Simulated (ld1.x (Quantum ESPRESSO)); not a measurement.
# An ultrasoft potential for Ge, from input to tests

Do these settings give a usable potential? It is generated, then checked for transferability, scattering, ghosts and hardness.

Program: ld1.x (Quantum ESPRESSO) 7.5. Reference atom: PBE, scalar-relativistic, spherical and spin-unpolarised. All values are calculated.

## Step 1: The design

Typed settings, in words:

```json
{
  "element": "germanium (Ge, Z = 32)",
  "type": "ultrasoft",
  "frozen core": "[Ar]",
  "valence charge": "14",
  "reference configuration": "3d10 4s2 4p2",
  "partial waves": "4s (bound): rcut 1.40, rcutus 1.50 bohr; 4s channel at 0.05 Ry: rcut 1.40, rcutus 1.50 bohr; 4p (bound): rcut 1.85, rcutus 2.50 bohr; 4p channel at 0.4 Ry: rcut 1.85, rcutus 2.50 bohr; 3d (bound): rcut 0.80, rcutus 1.05 bohr; 3d channel at -1.65 Ry: rcut 0.80, rcutus 1.05 bohr; 4f channel at 0.45 Ry: rc 2.60 bohr",
  "local potential": "the f channel",
  "core correction": "a·sin(br)/r model core inside 0.80 bohr",
  "augmentation charge": "PSQ, radius 0.70 bohr"
}
```

The outer shells as boxes (Hund's rule for the drawing; the calculation is spin-unpolarised):

```
[Ar] core
3d [↑↓][↑↓][↑↓][↑↓][↑↓]
4s [↑↓]
4p [↑ ][↑ ][  ]
```

The nodes and maxima of the atom's own shells, from an earlier all-electron run, set the scale for the radii.

All-electron outer shells of the reference configuration (PBE, scalar-relativistic, ld1.x):

| shell | level (eV) | outermost node (bohr) | outermost maximum (bohr) |
| --- | --- | --- | --- |
| 3s | -168.49 | 0.26 | 0.54 |
| 3p | -115.62 | 0.23 | 0.54 |
| 3d | -29.31 | – | 0.50 |
| 4s | -11.73 | 0.77 | 1.75 |
| 4p | -3.90 | 0.82 | 2.22 |

## Step 2: Generating the potential

File Ge.in:

```
 &input
   title='Ge', zed=32., rel=1, dft='PBE', iswitch=3,
   config='[Ar] 3d10 4s2 4p2 4f-2',
   nld=4, rlderiv=2.85, eminld=-4.0, emaxld=5.0, deld=0.02
 /
 &inputp
   pseudotype=3, tm=.true., lloc=3,
   nlcc=.true., rcore=0.80,
   which_augfun='PSQ', rmatch_augfun=0.70,
   file_pseudopw='Ge.UPF', file_wfcaegen='ae.wfc', file_wfcncgen='nc.wfc', file_beta='beta', file_chi='chi', file_wfcusgen='us.wfc'
 /
7
4S  1  0   2.00   0.00  1.40  1.50  0.0
4S  1  0   0.00   0.05  1.40  1.50  0.0
4P  2  1   2.00   0.00  1.85  2.50  0.0
4P  2  1   0.00   0.40  1.85  2.50  0.0
3D  3  2  10.00   0.00  0.80  1.05  0.0
3D  3  2   0.00  -1.65  0.80  1.05  0.0
4F  4  3  -2.00   0.45  2.60  2.60  0.0
 &test
   configts(1)='3d10 4s2 4p2'
 /
```

On the command line:

```bash
$ ld1.x < Ge.in > Ge.out
```

What the program wrote to Ge.out (without the banner and most projector matrices):

```text
     Program LD1 v.7.5
     --------------------------- All-electron run ----------------------------

     Ge
     scalar relativistic calculation

     atomic number is 32.00
     dft =PBE   lsd =0 sic =0 latt =0  beta=0.20 tr2=1.0E-14
     Exchange-correlation= PBE
                           (   1   4   3   4   0   0   0)
     mesh =1207 r(mesh) = 100.41023 a.u. xmin = -7.00 dx = 0.01250
     1 Ry =  13.60569312 eV, c = 137.03599908

     n l     nl                  e(Ry)          e(Ha)          e(eV)
     1 0     1S 1( 2.00)      -805.6314      -402.8157    -10961.1741
     2 0     2S 1( 2.00)      -100.8250       -50.4125     -1371.7939
     2 1     2P 1( 6.00)       -88.1036       -44.0518     -1198.7111
     3 0     3S 1( 2.00)       -12.3839        -6.1919      -168.4909
     3 1     3P 1( 6.00)        -8.4979        -4.2490      -115.6205
     3 2     3D 1(10.00)        -2.1543        -1.0772       -29.3109
     4 0     4S 1( 2.00)        -0.8622        -0.4311       -11.7311
     4 1     4P 1( 2.00)        -0.2863        -0.1431        -3.8953

     final scf error:  3.0E-15 reached in  36 iterations

     Etot =   -4197.669992 Ry,   -2098.834996 Ha,  -57112.209742 eV

     Ekin =    4273.695468 Ry,    2136.847734 Ha,   58146.589038 eV
     Encl =  -10116.689522 Ry,   -5058.344761 Ha, -137644.573051 eV
     Eh   =    1804.321722 Ry,     902.160861 Ha,   24549.047641 eV
     Exc  =    -158.997660 Ry,     -79.498830 Ha,   -2163.273369 eV

     normalization and overlap integrals

     s(1S/1S) =  1.000000  <r> =   0.0470  <r2> =    0.0030  r(max) =   0.0309
     s(2S/2S) =  1.000000  <r> =   0.2100  <r2> =    0.0520  r(max) =   0.1754
     s(2P/2P) =  1.000000  <r> =   0.1837  <r2> =    0.0414  r(max) =   0.1418
     s(3S/3S) =  1.000000  <r> =   0.6242  <r2> =    0.4495  r(max) =   0.5402
     s(3P/3P) =  1.000000  <r> =   0.6470  <r2> =    0.4929  r(max) =   0.5402
     s(3D/3D) =  1.000000  <r> =   0.7365  <r2> =    0.6969  r(max) =   0.5012
     s(4S/4S) =  1.000000  <r> =   2.1162  <r2> =    5.1841  r(max) =   1.7494
     s(4P/4P) =  1.000000  <r> =   2.8993  <r2> =   10.0650  r(max) =   2.2184

     ------------------------ End of All-electron run ------------------------

     --------------------- Generating US pseudopotential ---------------------

      Generating local pot.: lloc=3, matching radius rcloc =   2.6000

      Computing core charge for nlcc:

       r > 0.81 : true rho core
       r < 0.81 : rho core = a sin(br)/r    a=  18.43  b=   3.17

      Integrated core pseudo-charge :   6.74
      Wfc-us  4S rcutus= 1.506  Estimated cut-off energy=    18.57 Ry
      Wfc-us  4S rcutus= 1.506  Estimated cut-off energy=    19.68 Ry
      Wfc-us  4P rcutus= 2.482  Estimated cut-off energy=    12.35 Ry
      Wfc-us  4P rcutus= 2.482  Estimated cut-off energy=    14.16 Ry
      Wfc-us  3D rcutus= 1.061  Estimated cut-off energy=   103.81 Ry
      Wfc-us  3D rcutus= 1.061  Estimated cut-off energy=   107.90 Ry

     Q pseudized with Bessel functions
     Expected ecutrho=     793.4547 due to l1=  2   l2=  2

     ------------------- End of pseudopotential generation -------------------

     [... the all-electron block is printed once more ...]


     Computing logarithmic derivative in   2.86633
     Computing logarithmic derivative in   2.86633
     Computing the partial wave expansion
     R is outside the sphere for l=    0 j= 0.00
     R is outside the sphere for l=    0 j= 0.00
     R is outside the sphere for l=    1 j= 0.00
     R is outside the sphere for l=    1 j= 0.00
     R is outside the sphere for l=    2 j= 0.00
     R is outside the sphere for l=    2 j= 0.00
       no projector for channel:   3

     ---------------------- Testing the pseudopotential ----------------------

     Ge
     scalar relativistic calculation

     atomic number is 32.00   valence charge is 14.00
     dft =PBE   lsd =0 sic =0 latt =0  beta=0.20 tr2=1.0E-14
     mesh =1207 r(mesh) = 100.41023 xmin = -7.00 dx = 0.01250

     n l     nl             e AE (Ry)        e PS (Ry)    De AE-PS (Ry)
     3 2     3D   1(10.00)       -2.15431       -2.15431       -0.00000
     1 0     4S   1( 2.00)       -0.86222       -0.86222        0.00000
     2 1     4P   1( 2.00)       -0.28630       -0.28630        0.00000

     eps = 1.5E-15  iter =  3

     Etot =   -4197.669992 Ry,   -2098.834996 Ha,  -57112.209742 eV
     Etotps =  -203.317462 Ry,    -101.658731 Ha,   -2766.274995 eV

     Ekin =      89.305638 Ry,      44.652819 Ha,    1215.065109 eV
     Encl =    -365.853588 Ry,    -182.926794 Ha,   -4977.691644 eV
     Ehrt =     170.475713 Ry,      85.237856 Ha,    2319.440234 eV
     Ecxc =     -43.875687 Ry,     -21.937843 Ha,    -596.959129 eV
     (Ecc =     -13.161202 Ry,      -6.580601 Ha,    -179.067275 eV)
     Epseu=     -53.369539 Ry,     -26.684769 Ha,    -726.129564 eV

     ---------------------- End of pseudopotential test ----------------------
```

Wall time 2.7 s (1 thread of Neoverse-V1, shared host). (Generation and the later configuration tests together.)

All-electron and pseudo partial waves u(r) = r·R(r), from the program's wave files:

```
r (bohr)    4s AE   4s PS
   0.130   0.2088  0.0163
   0.260  -0.0301  0.0395
   0.390  -0.3058  0.0751
   0.520  -0.3298  0.1268
   0.650  -0.1856  0.1955
   0.780   0.0198  0.2790
   0.910   0.2242  0.3725
   1.040   0.3994  0.4693
   1.170   0.5366  0.5615
   1.300   0.6362  0.6415
   1.430   0.7024  0.7026
   1.560   0.7408  0.7408
   1.690   0.7570  0.7570
   1.820   0.7556  0.7556
   1.950   0.7409  0.7409
   2.080   0.7162  0.7162
   2.210   0.6846  0.6846
   2.340   0.6484  0.6484
   2.470   0.6093  0.6093
   2.600   0.5689  0.5689
   2.730   0.5283  0.5283
   2.860   0.4882  0.4882
   2.990   0.4494  0.4494
   3.120   0.4122  0.4122
   3.250   0.3770  0.3770
   3.380   0.3438  0.3438
```

[end of part 1 of 2]
